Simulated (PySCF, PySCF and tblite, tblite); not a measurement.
# C7H9N: a path driven as ring inversion, and NMR exchange

Aim: the barrier and rate of ring inversion in C7H9N (`CN1C=CC=CC=C1`), and what it does to NMR lines.

Programs: PySCF 2.14.0 with density-fitted response routines of our own, and tblite 0.8.0. All values are computed, except where a source is named. Atoms count from 0 throughout.

### Step 1. The molecule as given

17 atoms, charge 0, multiplicity 1; geometry from: force field or distance geometry start.

Bonds of the start (Å): C0–H10 1.09, C0–H8 1.09, C0–H9 1.10, C0–N1 1.49, C2–C3 1.35, C2–H11 1.08, C3–C4 1.44, C3–H12 1.09, C4–C5 1.34, C4–H13 1.08, C5–C6 1.45, C5–H14 1.09, C6–C7 1.34, C6–H15 1.09, C7–H16 1.08, N1–C2 1.39, N1–C7 1.39.

### Step 2. GFN2-xTB relaxation, start minimum

What the job is given:

```
{"job": {"xc": "GFN2-xTB", "basis": "xTB", "kind": "relax"}, "charge": 0, "multiplicity": 1}
C      2.463300    -0.130100    -0.056600
N      0.978000    -0.041500    -0.063900
C      0.271400    -1.231900    -0.181100
C     -1.052800    -1.476100    -0.218000
C     -2.140300    -0.543000    -0.115500
C     -2.071200     0.777200     0.090100
C     -0.882100     1.579400     0.287000
C      0.402000     1.191400     0.214600
H      2.815600    -0.936200    -0.706900
H      2.815500    -0.314600     0.964500
H      2.903600     0.799100    -0.426200
H      0.917300    -2.093500    -0.278700
H     -1.367200    -2.519200    -0.313100
H     -3.123300    -0.980400    -0.252100
H     -3.002600     1.345800     0.131300
H     -1.080200     2.623900     0.529900
H      1.146100     1.961800     0.384800
```

The run is started by

```console
OMP_NUM_THREADS=1 python ens_run.py task.json out
```

This one command runs the whole study; its stages follow in the order run.

What it wrote:

```text
step      E/eV     max force
  0    -610.15011    1.472
  1    -610.19053    1.199
  2    -610.21712    0.330
  3    -610.22673    0.244
  4    -610.23983    0.173
  5    -610.24367    0.141
  6    -610.24634    0.130
  7    -610.24849    0.104
  8    -610.24990    0.108
  9    -610.25069    0.089
 10    -610.25134    0.073
 11    -610.25218    0.100
 12    -610.25318    0.092
 13    -610.25425    0.093
 14    -610.25523    0.088
 15    -610.25611    0.079
 16    -610.25709    0.098
 17    -610.25821    0.087
 18    -610.25937    0.085
 19    -610.26044    0.085
 20    -610.26148    0.103
 21    -610.26261    0.097
 22    -610.26386    0.077
 23    -610.26501    0.068
 24    -610.26596    0.078
 25    -610.26691    0.078
 26    -610.26786    0.068
 27    -610.26855    0.062
 28    -610.26894    0.040
 29    -610.26921    0.051
 30    -610.26957    0.055
 31    -610.27013    0.063
 32    -610.27088    0.067
 33    -610.27169    0.070
 34    -610.27249    0.070
 35    -610.27335    0.071
 36    -610.27429    0.075
 37    -610.27514    0.074
 38    -610.27589    0.063
 39    -610.27667    0.080
 40    -610.27780    0.088
 41    -610.27958    0.126
 42    -610.28167    0.133
 43    -610.28436    0.174
 44    -610.28840    0.196
 45    -610.29470    0.253
 46    -610.30372    0.304
 47    -610.30990    0.323
 48    -610.31908    0.506
 49    -610.33251    0.240
 50    -610.33742    0.298
 51    -610.34168    0.183
 52    -610.34367    0.123
 53    -610.34508    0.094
 54    -610.34617    0.077
 55    -610.34694    0.061
 56    -610.34772    0.045
 57    -610.34797    0.041
 58    -610.34842    0.031
 59    -610.34856    0.022
 60    -610.34863    0.018
 61    -610.34868    0.017
 62    -610.34872    0.012
 63    -610.34874    0.008
 64    -610.34874    0.006
 65    -610.34875    0.004
 66    -610.34875    0.002
```

Gain 0.199 eV; displacement 0.46 Å root mean square.

### Step 3. Relaxed scan, ring torsion 4 driven

What the job is given:

```
{"job": {"xc": "GFN2-xTB", "basis": "xTB", "coordinate": [["t", [4, 5, 6, 7], 1.0]], "kind": "drive"}, "charge": 0, "multiplicity": 1}
C      2.331700    -0.064452    -0.396943
N      0.894195    -0.004589    -0.272916
C      0.279558    -1.221045     0.086256
C     -1.028829    -1.460920     0.008615
C     -2.048626    -0.500888    -0.381356
C     -1.975302     0.815795    -0.165243
C     -0.864566     1.485716     0.491363
C      0.408598     1.093398     0.465355
H      2.593575    -0.861065    -1.092309
H      2.840983    -0.251433     0.560848
H      2.691186     0.879821    -0.804160
H      0.957502    -2.003321     0.417053
H     -1.380286    -2.452277     0.258891
H     -2.944630    -0.921257    -0.819699
H     -2.812600     1.448379    -0.430615
H     -1.110813     2.378393     1.049505
H      1.161357     1.651775     1.015445
```

What it wrote:

```text
point  coordinate     E/eV
  0     15.800     -610.31885
  1      0.600     -610.25369
  2    -15.600     -610.27056
  3    -30.600     -610.33373
```

The highest point is number 1, 1.5 kcal/mol above the first.

### Step 4. Nudged elastic band, leg 1

Changed since step 3:

```diff
@@ -1,2 +1,2 @@
-{"job": {"xc": "GFN2-xTB", "basis": "xTB", "coordinate": [["t", [4, 5, 6, 7], 1.0]], "kind": "drive"}, "charge": 0, "multiplicity": 1}
+{"job": {"xc": "GFN2-xTB", "basis": "xTB", "kind": "neb"}, "charge": 0, "multiplicity": 1}
 C      2.331700    -0.064452    -0.396943
```

What it wrote:

```text
image   E - E0 / eV
  0       0.0000
  1       0.0316
  2       0.0942
  3       0.1120
  4       0.0671
  5       0.0349
  6       0.0000
```

The highest point is number 3, 2.6 kcal/mol above the first.

### Step 5. Saddle search, leg 1

What the job is given:

```
{"job": {"xc": "GFN2-xTB", "basis": "xTB", "kind": "saddle"}, "charge": 0, "multiplicity": 1}
C      2.415031    -0.153800     0.095292
N      0.974104    -0.068106     0.119338
C      0.276831    -1.219243    -0.249683
C     -1.031806    -1.451760    -0.325313
C     -2.149033    -0.553152    -0.008234
C     -2.078032     0.758550     0.192896
C     -0.867009     1.587472     0.152998
C      0.408987     1.206242     0.132774
H      2.745723    -0.911483    -0.618295
H      2.813196    -0.417577     1.081720
H      2.851181     0.799760    -0.203299
H      0.947503    -2.032804    -0.500461
H     -1.324921    -2.443067    -0.641293
H     -3.111529    -1.043517     0.055335
H     -2.985717     1.306136     0.410097
H     -1.049046     2.652984     0.168984
H      1.164535     1.983367     0.137146
```

What it wrote:

```text
step      E/eV     max force
  0    -610.23679   0.0298
  1    -610.23870   0.1618
  2    -610.23830   0.0241
  3    -610.23957   0.0740
  4    -610.23907   0.0239
  5    -610.23999   0.0191
  6    -610.24122   0.0203
  7    -610.24281   0.0369
  8    -610.24433   0.0565
  9    -610.24515   0.0651
 10    -610.24549   0.0309
 11    -610.24557   0.0041
lowest wavenumbers (cm-1): -75.9 89.4 103.3 230.5 360.4 376.4
```

Point group Cs; 1 imaginary mode, 76i cm⁻¹, carried by N1, C6, C3, C4. Steps downhill from it reached both ends.

### Step 6. Shieldings, start: PBE/pcSseg-1

What the job is given:

```
{"job": {"kind": "nmr", "xc": "PBE", "basis": "pcSseg-1", "pop": false}, "charge": 0, "multiplicity": 1}
C      2.331700    -0.064452    -0.396943
N      0.894195    -0.004589    -0.272916
C      0.279558    -1.221045     0.086256
C     -1.028829    -1.460920     0.008615
C     -2.048626    -0.500888    -0.381356
C     -1.975302     0.815795    -0.165243
C     -0.864566     1.485716     0.491363
C      0.408598     1.093398     0.465355
H      2.593575    -0.861065    -1.092309
H      2.840983    -0.251433     0.560848
H      2.691186     0.879821    -0.804160
H      0.957502    -2.003321     0.417053
H     -1.380286    -2.452277     0.258891
H     -2.944630    -0.921257    -0.819699
H     -2.812600     1.448379    -0.430615
H     -1.110813     2.378393     1.049505
H      1.161357     1.651775     1.015445
```

What it wrote:

```text
coarse grid: 14248 points
cycle   1  E = -326.2195050373  dE =  1.036e+00  |g| = 5.946e-01  |ddm| = 3.963e+00
cycle   2  E = -326.0277901248  dE =  1.917e-01  |g| = 9.943e-01  |ddm| = 1.754e+00
cycle   3  E = -326.2802204134  dE = -2.524e-01  |g| = 3.669e-01  |ddm| = 1.404e+00
cycle   4  E = -326.3196311892  dE = -3.941e-02  |g| = 6.193e-02  |ddm| = 4.267e-01
cycle   5  E = -326.3204194644  dE = -7.883e-04  |g| = 2.643e-02  |ddm| = 9.312e-02
cycle   6  E = -326.3205393842  dE = -1.199e-04  |g| = 9.780e-03  |ddm| = 2.596e-02
cycle   7  E = -326.3205588543  dE = -1.947e-05  |g| = 1.463e-03  |ddm| = 8.611e-03
cycle   8  E = -326.3205593137  dE = -4.594e-07  |g| = 5.036e-04  |ddm| = 1.708e-03
final grid: 137800 points
cycle   9  E = -326.3852280511  dE = -3.994e-05  |g| = 1.379e-02  |ddm| = 5.326e-02
cycle  10  E = -326.3851737229  dE =  5.433e-05  |g| = 1.979e-02  |ddm| = 3.630e-02
cycle  11  E = -326.3852772251  dE = -1.035e-04  |g| = 3.194e-03  |ddm| = 2.356e-02
cycle  12  E = -326.3852794304  dE = -2.205e-06  |g| = 1.076e-03  |ddm| = 3.948e-03
cycle  13  E = -326.3852797192  dE = -2.888e-07  |g| = 3.528e-04  |ddm| = 1.251e-03
cycle  14  E = -326.3852797510  dE = -3.181e-08  |g| = 3.365e-05  |ddm| = 3.294e-04
cycle  15  E = -326.3852797512  dE = -2.036e-10  |g| = 2.039e-05  |ddm| = 5.030e-05
converged SCF energy = -326.3852797512

GIAO shielding tensors (ppm)
atom      isotropic    diamagn.    paramagn.     s11        s22        s33       span
  0 C      140.230     245.446    -105.216    117.087    120.608    182.995     65.907
  1 N      157.288     327.087    -169.799    102.094    162.251    207.520    105.427
  2 C       37.691     254.774    -217.083    -25.612      1.676    137.009    162.621
  3 C       62.383     254.034    -191.652    -35.866     81.296    141.717    177.583
  4 C       42.536     252.978    -210.441    -73.119     51.627    149.100    222.219
  5 C       42.533     252.973    -210.440    -73.127     51.595    149.131    222.259
  6 C       62.399     254.033    -191.633    -35.856     81.330    141.724    177.580
  7 C       37.660     254.778    -217.117    -25.627      1.596    137.012    162.639
  8 H       29.164      29.311      -0.146     25.388     27.263     34.842      9.455
  9 H       29.517      29.097       0.419     25.343     28.461     34.745      9.402
 10 H       29.166      29.313      -0.148     25.394     27.265     34.838      9.444
 11 H       26.900      32.236      -5.336     22.414     28.116     30.171      7.757
 12 H       26.609      30.745      -4.137     25.239     26.030     28.557      3.318
 13 H       25.622      29.425      -3.803     23.253     26.281     27.333      4.080
 14 H       25.623      29.425      -3.802     23.253     26.284     27.333      4.080
 15 H       26.608      30.743      -4.135     25.237     26.031     28.557      3.320
 16 H       26.898      32.234      -5.336     22.409     28.118     30.168      7.760
```

Wall time 37 s (1 thread of Arm Neoverse V1, shared host); peak memory 0.71 GiB.

Key values: HOMO -4.23 eV, LUMO -1.86 eV; dipole 1.29 D.

### Step 7. Shieldings, saddle of leg 1: PBE/pcSseg-1

What the job is given:

```
{"job": {"kind": "nmr", "xc": "PBE", "basis": "pcSseg-1", "pop": false}, "charge": 0, "multiplicity": 1}
C      2.405476    -0.147765     0.083238
N      0.990488    -0.026710    -0.170442
C      0.279969    -1.214848    -0.333082
C     -1.026970    -1.466595    -0.291992
C     -2.143121    -0.553173    -0.012054
C     -2.070401     0.755999     0.203340
C     -0.857518     1.585067     0.210158
C      0.415241     1.220308     0.067778
H      2.819823    -0.967716    -0.504168
H      2.621125    -0.339827     1.143076
H      2.915613     0.770628    -0.208641
H      0.942861    -2.043274    -0.554462
H     -1.323901    -2.485454    -0.496400
H     -3.113243    -1.031942     0.010576
H     -2.983508     1.304079     0.394904
H     -1.039221     2.641604     0.347195
H      1.167289     1.999618     0.110976
```

What it wrote:

```text
coarse grid: 14248 points
cycle   1  E = -326.2081059048  dE =  1.055e+00  |g| = 6.120e-01  |ddm| = 4.033e+00
cycle   2  E = -325.9584166003  dE =  2.497e-01  |g| = 1.095e+00  |ddm| = 1.830e+00
cycle   3  E = -326.2654716324  dE = -3.071e-01  |g| = 4.159e-01  |ddm| = 1.541e+00
cycle   4  E = -326.3147167942  dE = -4.925e-02  |g| = 5.271e-02  |ddm| = 4.712e-01
cycle   5  E = -326.3153194160  dE = -6.026e-04  |g| = 2.056e-02  |ddm| = 8.003e-02
cycle   6  E = -326.3153801504  dE = -6.073e-05  |g| = 1.069e-02  |ddm| = 2.034e-02
cycle   7  E = -326.3154050026  dE = -2.485e-05  |g| = 1.023e-03  |ddm| = 7.850e-03
cycle   8  E = -326.3154051973  dE = -1.947e-07  |g| = 4.835e-04  |ddm| = 1.168e-03
final grid: 137800 points
cycle   9  E = -326.3806201536  dE = -4.122e-05  |g| = 1.362e-02  |ddm| = 6.090e-02
cycle  10  E = -326.3805702824  dE =  4.987e-05  |g| = 1.925e-02  |ddm| = 3.434e-02
cycle  11  E = -326.3806679124  dE = -9.763e-05  |g| = 3.260e-03  |ddm| = 2.179e-02
cycle  12  E = -326.3806703183  dE = -2.406e-06  |g| = 1.014e-03  |ddm| = 3.914e-03
cycle  13  E = -326.3806705745  dE = -2.562e-07  |g| = 3.169e-04  |ddm| = 1.141e-03
cycle  14  E = -326.3806705998  dE = -2.537e-08  |g| = 6.788e-05  |ddm| = 3.184e-04
cycle  15  E = -326.3806706005  dE = -6.387e-10  |g| = 5.035e-05  |ddm| = 1.099e-04
cycle  16  E = -326.3806706011  dE = -6.618e-10  |g| = 6.636e-06  |ddm| = 5.102e-05
converged SCF energy = -326.3806706011

GIAO shielding tensors (ppm)
atom      isotropic    diamagn.    paramagn.     s11        s22        s33       span
  0 C      139.288     244.447    -105.159    114.521    121.841    181.501     66.980
  1 N      141.562     331.534    -189.972     77.826    138.727    208.133    130.308
  2 C       32.033     253.700    -221.668    -46.217     66.019     76.296    122.513
  3 C       68.976     254.595    -185.619     -7.206     97.472    116.663    123.869
  4 C       44.061     252.185    -208.125    -46.433     68.116    110.499    156.932
  5 C       44.010     252.183    -208.173    -46.506     68.034    110.503    157.009
  6 C       69.036     254.601    -185.565     -7.100     97.558    116.650    123.750
  7 C       31.952     253.721    -221.770    -46.257     65.961     76.151    122.408
  8 H       30.838      29.358       1.481     26.520     31.225     34.770      8.250
  9 H       29.424      28.855       0.570     24.142     29.282     34.850     10.708
 10 H       30.836      29.372       1.464     26.557     31.209     34.741      8.184
 11 H       29.671      32.126      -2.454     25.858     29.769     33.387      7.529
 12 H       30.380      30.702      -0.322     26.962     29.524     34.654      7.692
 13 H       29.515      29.329       0.185     25.820     28.371     34.352      8.532
 14 H       29.514      29.329       0.185     25.819     28.370     34.353      8.534
 15 H       30.384      30.703      -0.319     26.967     29.529     34.656      7.690
 16 H       29.666      32.128      -2.462     25.856     29.772     33.369      7.514
```

It took 45 s on 1 thread of Arm Neoverse V1, shared host; peak memory 0.72 GiB.

This run: HOMO -3.65 eV, LUMO -2.34 eV; dipole 1.91 D.

Orbitals, density, ELF and potential are computed afterwards from the orbital file.

Frontier orbitals at PBE/pcSseg-1, with the share of their density that lies nearest to each atom:

| orbital | energy (eV) | lies on |
| --- | --- | --- |
| HOMO | -3.65 | N1 24 %; C3, C6 about 14 % each; C4, C5 about 10 % each |
| LUMO | -2.34 | 4 C atoms about 16 % each; C3, C6 about 9 % each |

ELF in a plane through or near 16 of the atoms.

Values, 10 rows by 14 columns:
```
0.00 0.00 0.00 0.00 0.00 0.00 0.00 0.00 0.00 0.00 0.00 0.00 0.00 0.00
0.00 0.00 0.00 0.00 0.00 0.00 0.00 0.00 0.05 0.01 0.00 0.00 0.00 0.00
0.00 0.00 0.00 0.00 0.02 0.93 0.28 0.12 1.00 0.96 0.00 0.00 0.00 0.00
0.00 0.00 0.10 0.66 0.03 0.99 0.95 0.49 0.54 0.35 0.54 0.92 0.09 0.00
0.00 0.00 0.67 0.99 0.88 0.23 0.63 0.61 0.61 0.21 0.91 0.93 0.14 0.00
0.00 0.00 0.11 0.69 0.19 0.71 0.61 0.15 0.11 0.75 0.52 0.07 0.00 0.00
0.00 0.00 0.71 0.99 0.62 0.50 0.28 0.71 0.48 0.73 0.96 0.99 0.38 0.00
0.00 0.00 0.00 0.02 0.04 1.00 0.88 0.13 0.99 0.76 0.03 0.21 0.00 0.00
0.00 0.00 0.00 0.00 0.00 0.04 0.00 0.03 0.94 0.66 0.00 0.00 0.00 0.00
0.00 0.00 0.00 0.00 0.00 0.00 0.00 0.00 0.00 0.00 0.00 0.00 0.00 0.00
```
The map spans 11.3 Å across and 10.4 Å up, centred on the molecule. Atoms in the plane (x, y in Å): C0 (-2.4, 0.0), N1 (-1.0, 0.0), C2 (-0.3, -1.2), C3 (0.9, -1.5), C4 (2.1, -0.7), C5 (2.1, 0.7), C6 (0.9, 1.5), C7 (-0.3, 1.2), H8 (-2.9, -0.9), H10 (-2.9, 0.9), H11 (-1.1, -2.1), H12 (1.2, -2.6), H13 (3.1, -1.2), H14 (3.1, 1.2), H15 (1.2, 2.6), H16 (-1.1, 2.1).

On the surface of density 0.002 e/bohr³ the electrostatic potential runs from -0.96 V near C5 to 1.01 V near H16.

### Step 8. Barriers, rates and exchange

What the job is given:

```
{"job": {"smiles": "CN1C=CC=CC=C1", "charge": 0, "mult": 1, "motion": "ring", "what": "7-membered ring", "atoms": [1, 2, 3, 4, 5, 6, 7], "ring": [1, 2, 3, 4, 5, 6, 7], "study": "path", "level": {"kind": "nmr", "xc": "PBE", "basis": "pcSseg-1"}, "fields": [90, 100, 400], "first": 2, "seed": 690, "kind": "path"}, "charge": 0, "multiplicity": 1}
C      2.331700    -0.064452    -0.396943
N      0.894195    -0.004589    -0.272916
C      0.279558    -1.221045     0.086256
C     -1.028829    -1.460920     0.008615
C     -2.048626    -0.500888    -0.381356
C     -1.975302     0.815795    -0.165243
C     -0.864566     1.485716     0.491363
C      0.408598     1.093398     0.465355
H      2.593575    -0.861065    -1.092309
H      2.840983    -0.251433     0.560848
H      2.691186     0.879821    -0.804160
H      0.957502    -2.003321     0.417053
H     -1.380286    -2.452277     0.258891
H     -2.944630    -0.921257    -0.819699
H     -2.812600     1.448379    -0.430615
H     -1.110813     2.378393     1.049505
H      1.161357     1.651775     1.015445
```

What it wrote:

```text
stationary points (kcal/mol above the start)
  n  kind          group   xTB      DFT    lowest mode
  0  minimum      Cs       0.00     0.00      99.3
  1  saddle       Cs       2.38     3.11     -75.9
  2  minimum      Cs       0.00     0.00      98.5

GFN2-xTB energies: T/K, barrier G, reaction G (kcal/mol), k forward, k back (1/s)
 150.00     2.41     0.00   9.55e+08   9.67e+08
 200.00     2.44     0.00   8.98e+09   9.05e+09
 250.00     2.49     0.00   3.44e+10   3.47e+10
 298.15     2.57     0.00   8.19e+10   8.23e+10
 350.00     2.66     0.00   1.59e+11    1.6e+11
 400.00     2.77     0.00   2.55e+11   2.56e+11
 500.00     3.03     0.00   4.91e+11   4.93e+11

PBE/pcSseg-1 + D3(BJ) energies: T/K, barrier G, reaction G (kcal/mol), k forward, k back (1/s)
 150.00     3.14     0.00   8.22e+07   8.32e+07
 200.00     3.17     0.00   1.43e+09   1.44e+09
 250.00     3.22     0.00   7.91e+09   7.95e+09
 298.15     3.30     0.00   2.38e+10    2.4e+10
 350.00     3.39     0.00   5.55e+10   5.58e+10
 400.00     3.50     0.00   1.02e+11   1.02e+11
 500.00     3.77     0.00   2.35e+11   2.36e+11
```

Barriers by level (kcal/mol; entropies in cal/(mol K)). Zero-point and thermal terms come from xTB in every row. ΔG‡ leaves symmetry out; the rate counts one path; effective ΔG‡, where given, is the barrier that would give that rate by Eyring's equation alone:

| level | ΔE‡ | with zero-point | ΔH‡ | ΔS‡ | ΔG‡ (298 K) | ΔE of reaction | k at 298 K (1/s) | effective ΔG‡ |
| --- | --- | --- | --- | --- | --- | --- | --- | --- |
| GFN2-xTB | 2.38 | 2.46 | 2.19 | -1.3 | 2.57 | 0.00 | 8.2e+10 | 2.57 |
| PBE/pcSseg-1 + D3(BJ) | 3.11 | 3.19 | 2.92 | -1.3 | 3.30 | 0.00 | 2.4e+10 | 3.30 |

(Continued in part 2 of 2.)
